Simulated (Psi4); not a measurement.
# HSE06/6-31G(d) (spherical functions) run of AlGeNH4O (SMILES [NH2][GeH]1[O][AlH]1), part 2 of 2

Psi4 1.11. The steps go on from the part before.

## 3. The doublet cation: the energy at UHSE06/6-31G(d) (spherical functions)

job.inp

```
memory 2.2 GB

molecule system {
  1 2
  N     -1.000700     1.330400     0.514400
  Ge     0.239100     0.000100     0.626900
  O      1.177500    -0.346000    -0.983500
  Al     0.431500    -1.856900    -0.769100
  H     -0.662600     2.276400     0.611900
  H     -1.682100     1.271200    -0.226100
  H      1.237900     0.511900     1.685400
  H      0.351700    -3.244100    -1.515600
  units angstrom
  symmetry c1
}

set globals {
  reference uks
  puream true
  e_convergence 1e-09
  d_convergence 1e-08
  scf_type pk
  dft_radial_points 99
  dft_spherical_points 590
  maxiter 100
}

result, w = energy('hse06/6-31G*', return_wfn=True)
oeprop(w, 'MULLIKEN_CHARGES', 'LOWDIN_CHARGES', 'DIPOLE')
```

Command:

```console
psi4 -i job.inp -o job.out -n 1
```

job.out:

```text
Psi4 1.11 release

   => Loading Basis Set <=

    Name: 6-31G*
    Role: ORBITAL
    Keyword: BASIS

         ---------------------------------------------------------
                                   SCF
                              UKS Reference
                        1 Threads,   2098 MiB Core
         ---------------------------------------------------------

  ==> Geometry <==

    Molecular point group: c1
    Full point group: C1

    Geometry (in Angstrom), charge = 1, multiplicity = 2:

       Center              X                  Y                   Z               Mass
    ------------   -----------------  -----------------  -----------------  -----------------
         N           -1.248063215228     1.598515759774     0.383802256517    14.003074004430
         GE          -0.008263215228     0.268215759774     0.496302256517    73.921177761000
         O            0.930136784772    -0.077884240226    -1.114097743483    15.994914619570
         AL           0.184136784772    -1.588784240226    -0.899697743483    26.981538530000
         H           -0.909963215228     2.544515759774     0.481302256517     1.007825032230
         H           -1.929463215228     1.539315759774    -0.356697743483     1.007825032230
         H            0.990536784772     0.780015759774     1.554802256517     1.007825032230
         H            0.104336784772    -2.975984240226    -1.646197743483     1.007825032230

  Running in c1 symmetry.

  Rotational constants: A =      0.33139  B =      0.07971  C =      0.07934 [cm^-1]
  Rotational constants: A =   9934.91039  B =   2389.73394  C =   2378.66134 [MHz]
  Nuclear repulsion =  340.293350251446270

  Charge       = 1
  Multiplicity = 2
  Electrons    = 63
  Nalpha       = 32
  Nbeta        = 31

  ==> Algorithm <==

  SCF Algorithm Type is PK.
  DIIS enabled.
  MOM disabled.
  Fractional occupation disabled.
  Guess Type is SAD.
  Energy threshold   = 1.00e-09
  Density threshold  = 1.00e-08
  Integral threshold = 1.00e-12

  ==> Primary Basis <==

  Basis Set: 6-31G*
    Blend: 6-31G*
    Number of shells: 40
    Number of basis functions: 86
    Number of Cartesian functions: 92
    Spherical Harmonics?: true
    Max angular momentum: 2

  ==> DFT Potential <==

   => LibXC <=

    Version 7.1.2

   => Composite Functional: HSE06 <=

    HSE06 Hyb-GGA Exchange-Correlation Functional

    Deriv               =              1
    GGA                 =           TRUE
    Meta                =          FALSE

    Exchange Hybrid     =           TRUE
    MP2 Hybrid          =          FALSE

   => Exchange Functionals <=

    1.0000   short-range part of the PBE (default w=0 gives PBEh) [omega = 0.1100]
    -0.2500   short-range part of the PBE (default w=0 gives PBEh) [omega = 0.1100]

   => Exact (HF) Exchange <=

    -0.2500            HF,LR [omega = 0.1100]
    0.2500               HF

   => Correlation Functionals <=

    1.0000   Perdew, Burke & Ernzerhof

   => LibXC Density Thresholds  <==

    XC_HYB_GGA_XC_HSE06:  1.00E-15

   => Molecular Quadrature <=

    Radial Scheme          =       TREUTLER
    Pruning Scheme         =           NONE
    Nuclear Scheme         =       TREUTLER

    Blocking Scheme        =         OCTREE
    BS radius alpha        =              1
    Pruning alpha          =              1
    Radial Points          =             99
    Spherical Points       =            590
    Total Points           =         444351
    Total Blocks           =           3181
    Max Points             =            256
    Max Functions          =             84
    Weights Tolerance      =       1.00E-15

  ==> Integral Setup <==

  Using in-core PK algorithm.
   Calculation information:
      Number of atoms:                   8
      Number of AO shells:              40
      Number of primitives:            116
      Number of atomic orbitals:        92
      Number of basis functions:        86

      Integral cutoff                 1.00e-12
      Number of threads:                 1

  Performing in-core PK
  Using 20998233 doubles for integral storage.
  We computed 298142 shell quartets total.
  Whereas there are 336610 unique shell quartets.

  Computing range-separated integrals for PK
  We computed 298142 wK shell quartets total.
  Whereas there are 336610 wK unique shell quartets.

  ==> DiskJK: Disk-Based J/K Matrices <==

    J tasked:                  Yes
    K tasked:                  Yes
    wK tasked:                 Yes
    Omega:               1.100E-01
    Memory [MiB]:              761
    Schwarz Cutoff:          1E-12

  Cached 100.0% of DFT collocation blocks in 0.793 [GiB].

  Minimum eigenvalue in the overlap matrix is 6.7412712905E-03.
  Reciprocal condition number of the overlap matrix is 1.4817561487E-03.
    Using symmetric orthogonalization.

  ==> Pre-Iterations <==

  SCF Guess: Superposition of Atomic Densities via on-the-fly atomic UHF (no occupation information).

   -------------------------
    Irrep   Nso     Nmo
   -------------------------
     A         86      86
   -------------------------
    Total      86      86
   -------------------------

  ==> Iterations <==

                        Total Energy        Delta E     RMS |[F,P]|

   @UKS iter SAD: -2447.38369360735123   -2.44738e+03   0.00000e+00
   @UKS iter   1: -2449.26898324246258   -1.88529e+00   3.16325e-02 DIIS/ADIIS
   @UKS iter   2: -2445.94826263560390    3.32072e+00   5.74911e-02 DIIS/ADIIS
   @UKS iter   3: -2450.58459486043694   -4.63633e+00   8.66561e-03 DIIS/ADIIS
   @UKS iter   4: -2450.24279044898549    3.41804e-01   1.18873e-02 DIIS/ADIIS
   @UKS iter   5: -2450.72559638516304   -4.82806e-01   5.72241e-04 DIIS/ADIIS
   @UKS iter   6: -2450.72646577771320   -8.69393e-04   4.93857e-04 DIIS/ADIIS
   @UKS iter   7: -2450.72729968612339   -8.33908e-04   2.36259e-04 DIIS/ADIIS
   @UKS iter   8: -2450.72749659011106   -1.96904e-04   1.24463e-04 DIIS/ADIIS
   @UKS iter   9: -2450.72758284419297   -8.62541e-05   2.28297e-05 DIIS
   @UKS iter  10: -2450.72759224879383   -9.40460e-06   1.38381e-05 DIIS
   @UKS iter  11: -2450.72759460928773   -2.36049e-06   5.19007e-06 DIIS
   @UKS iter  12: -2450.72759494225875   -3.32971e-07   2.36023e-06 DIIS
   @UKS iter  13: -2450.72759497058678   -2.83280e-08   8.31749e-07 DIIS
   @UKS iter  14: -2450.72759494144748    2.91393e-08   3.24425e-07 DIIS
   @UKS iter  15: -2450.72759494651700   -5.06952e-09   1.12750e-07 DIIS
   @UKS iter  16: -2450.72759494663387   -1.16870e-10   2.06353e-08 DIIS
   @UKS iter  17: -2450.72759494664115   -7.27596e-12   1.01529e-08 DIIS
   @UKS iter  18: -2450.72759494664069    4.54747e-13   4.90406e-09 DIIS
  Energy and wave function converged.

  ==> Post-Iterations <==

   Electrons on quadrature grid:
      Nalpha   =   32.0000003985 ; deviation = 3.985e-07
      Nbeta    =   31.0000002169 ; deviation = 2.169e-07
      Ntotal   =   63.0000006154 ; deviation = 6.154e-07

   @Spin Contamination Metric:   7.178953085E-03
   @S^2 Expected:                7.500000000E-01
   @S^2 Observed:                7.571789531E-01
   @S   Expected:                5.000000000E-01
   @S   Observed:                5.000000000E-01

    Orbital Energies [Eh]
    ---------------------

    Alpha Occupied:

       1A   -399.324849     2A    -56.401141     3A    -50.167799
       4A    -44.645544     5A    -44.643477     6A    -44.643038
       7A    -19.441080     8A    -14.570943     9A     -6.533461
      10A     -4.687433    11A     -4.683745    12A     -4.681492
      13A     -4.421910    14A     -2.953806    15A     -2.952066
      16A     -2.947286    17A     -1.463586    18A     -1.461683
      19A     -1.458955    20A     -1.457588    21A     -1.456308
      22A     -1.190244    23A     -1.049502    24A     -0.755282
      25A     -0.683421    26A     -0.645385    27A     -0.612769
      28A     -0.582051    29A     -0.555968    30A     -0.528592
      31A     -0.479721    32A     -0.462662

    Alpha Virtual:

      33A     -0.263140    34A     -0.261708    35A     -0.202394
      36A     -0.148341    37A     -0.142356    38A     -0.095207
      39A     -0.062230    40A     -0.056328    41A     -0.030446
      42A     -0.023774    43A      0.003249    44A      0.019459
      45A      0.047191    46A      0.065536    47A      0.077397
      48A      0.090820    49A      0.144880    50A      0.198645
      51A      0.258446    52A      0.271305    53A      0.283758
      54A      0.363263    55A      0.376158    56A      0.461379
      57A      0.476643    58A      0.561717    59A      0.590754
      60A      0.634421    61A      0.680696    62A      0.737126
      63A      0.760701    64A      0.785003    65A      0.842161
      66A      0.868274    67A      0.915790    68A      0.969850
      69A      1.002921    70A      1.096762    71A      1.392892
      72A      1.531599    73A      1.546153    74A      1.703760
      75A      1.721983    76A      1.737313    77A      1.877677
      78A      1.993155    79A      2.073415    80A      2.231693
      81A      2.239578    82A      3.131345    83A      3.181463
      84A      3.249420    85A      3.304573    86A      3.334064

    Beta Occupied:

       1A   -399.324464     2A    -56.400846     3A    -50.167440
       4A    -44.644849     5A    -44.643001     6A    -44.642885
       7A    -19.429127     8A    -14.568075     9A     -6.532459
      10A     -4.686068    11A     -4.682492    12A     -4.681051
      13A     -4.421452    14A     -2.953673    15A     -2.950122
      16A     -2.947407    17A     -1.461999    18A     -1.460306
      19A     -1.458237    20A     -1.456311    21A     -1.454885
      22A     -1.159562    23A     -1.042991    24A     -0.737303
      25A     -0.678543    26A     -0.621050    27A     -0.596027
      28A     -0.564202    29A     -0.542340    30A     -0.518649
      31A     -0.450960

    Beta Virtual:

      32A     -0.387702    33A     -0.253955    34A     -0.244092
      35A     -0.193148    36A     -0.143561    37A     -0.131675
      38A     -0.087548    39A     -0.058378    40A     -0.052864
      41A     -0.027965    42A     -0.016354    43A      0.007020
      44A      0.022227    45A      0.054010    46A      0.071502
      47A      0.080575    48A      0.097089    49A      0.149333
      50A      0.215589    51A      0.267597    52A      0.276708
      53A      0.285900    54A      0.371723    55A      0.386383
      56A      0.467819    57A      0.481067    58A      0.569450
      59A      0.597636    60A      0.643195    61A      0.685643
      62A      0.740686    63A      0.766182    64A      0.790692
      65A      0.852525    66A      0.893250    67A      0.931111
      68A      0.977596    69A      1.009396    70A      1.102895
      71A      1.406970    72A      1.539022    73A      1.556184
      74A      1.719165    75A      1.736744    76A      1.753170
      77A      1.890947    78A      1.999134    79A      2.087693
      80A      2.237132    81A      2.255260    82A      3.135537
      83A      3.185900    84A      3.252695    85A      3.305954
      86A      3.336308

    Final Occupation by Irrep:
              A
    DOCC [    31 ]
    SOCC [     1 ]
    NA   [    32 ]
    NB   [    31 ]

  @UKS Final Energy: -2450.72759494664069

   => Energetics <=

    Nuclear Repulsion Energy =            340.2933502514462702
    One-Electron Energy =               -4076.0029138951522327
    Two-Electron Energy =                1372.0161460207307300
    DFT Exchange-Correlation Energy =     -87.0341773236651903
    Empirical Dispersion Energy =           0.0000000000000000
    VV10 Nonlocal Energy =                  0.0000000000000000
    Total Energy =                      -2450.7275949466402380

  UHF NO Occupations:
  HONO-2 :   30  A 1.9993639
  HONO-1 :   31  A 1.9975310
  HONO-0 :   32  A 1.0000000
  LUNO+0 :   33  A 0.0024690
  LUNO+1 :   34  A 0.0006361
  LUNO+2 :   35  A 0.0001331
  LUNO+3 :   36  A 0.0001133

Computation Completed

Properties will be evaluated at   0.000000,   0.000000,   0.000000 [a0]

Properties computed using the SCF density matrix

 Multipole Moments:

 ------------------------------------------------------------------------------------
     Multipole            Electronic (a.u.)      Nuclear  (a.u.)        Total (a.u.)
 ------------------------------------------------------------------------------------

 L = 1.  Multiply by 2.5417464519 to convert [e a0] to [Debye]
 Dipole X            :          1.1991039           -1.7206821           -0.5215782
 Dipole Y            :         -1.7523173            0.7239704           -1.0283469
 Dipole Z            :          3.4753772           -3.7933523           -0.3179750
 Magnitude           :                                                    1.1960976

 ------------------------------------------------------------------------------------

	total time  =         77 seconds =       1.28 minutes

Properties will be evaluated at   0.000000,   0.000000,   0.000000 [a0]
OEProp: No title given, name of density matrix used for the following properties is 'SCF alpha density'

 Multipole Moments:

 ------------------------------------------------------------------------------------
     Multipole            Electronic (a.u.)      Nuclear  (a.u.)        Total (a.u.)
 ------------------------------------------------------------------------------------

 L = 1.  Multiply by 2.5417464519 to convert [e a0] to [Debye]
 Dipole X            :          1.1991039           -1.7206821           -0.5215782
 Dipole Y            :         -1.7523173            0.7239704           -1.0283469
 Dipole Z            :          3.4753772           -3.7933523           -0.3179750
 Magnitude           :                                                    1.1960976

 ------------------------------------------------------------------------------------
  Mulliken Charges: (a.u.)
   Center  Symbol    Alpha    Beta     Spin     Total
       1     N     3.94107  3.82128  0.11979 -0.76235
       2    GE    15.90222 15.62994  0.27228  0.46784
       3     O     4.43156  4.02396  0.40760 -0.45551
       4    AL     6.18284  6.06762  0.11522  0.74954
       5     H     0.29544  0.28751  0.00793  0.41706
       6     H     0.30058  0.30566 -0.00507  0.39376
       7     H     0.45071  0.41386  0.03685  0.13544
       8     H     0.49558  0.45019  0.04540  0.05423

   Total alpha = 32.00000, Total beta = 31.00000, Total charge =  1.00000

  Lowdin Charges: (a.u.)
   Center  Symbol    Alpha    Beta     Spin     Total
       1     N     3.80553  3.68968  0.11585 -0.49522
       2    GE    15.92967 15.66172  0.26795  0.40861
       3     O     4.31697  3.93759  0.37938 -0.25455
       4    AL     6.28076  6.11306  0.16770  0.60618
       5     H     0.35363  0.34515  0.00848  0.30122
       6     H     0.35660  0.35951 -0.00291  0.28388
       7     H     0.46249  0.43219  0.03030  0.10533
       8     H     0.49435  0.46110  0.03325  0.04454

  Total alpha = 32.00000, Total beta = 31.00000, Total charge =  1.00000

    Psi4 run time: 0:01:17.05
```

It took 79 s on 1 thread of Intel Xeon Platinum 8375C at 2.90GHz (Ice Lake), shared host; peak memory 1.2 GiB.

## 4. What came out

This closing draws on all 2 parts.

Level: HSE06/6-31G* (spherical functions).

| quantity | value |
| --- | --- |
| singlet AlGeNH4O: total energy | -2451.02790 Eh |
| singlet AlGeNH4O: dipole moment | 1.32 D |
| singlet AlGeNH4O: HOMO energy | -5.78 eV |
| singlet AlGeNH4O: LUMO energy | -1.57 eV |
| singlet AlGeNH4O: HOMO–LUMO gap | 4.21 eV |
| singlet AlGeNH4O: largest force on an atom | 0.653 eV/Å |
| doublet cation: total energy | -2450.72759 Eh |
| doublet cation: HOMO energy (highest over α and β) | -12.27 eV |
| doublet cation: LUMO energy (lowest over α and β) | -10.55 eV |
| doublet cation: ⟨S²⟩ | 0.757 |
| vertical ionisation energy (to the doublet cation) | 8.172 eV |

The vertical ionisation energy comes to 8.17 eV (188 kcal/mol). The largest force (singlet AlGeNH4O) is 0.65 eV/Å: the shape isn't a stationary point for this species at this level. −ε(HOMO) before ionisation, 5.78 eV, is 2.39 eV below this ionisation energy. With no_com the log's rotational constants are taken about the origin, not the centre of mass, so they aren't the molecule's.
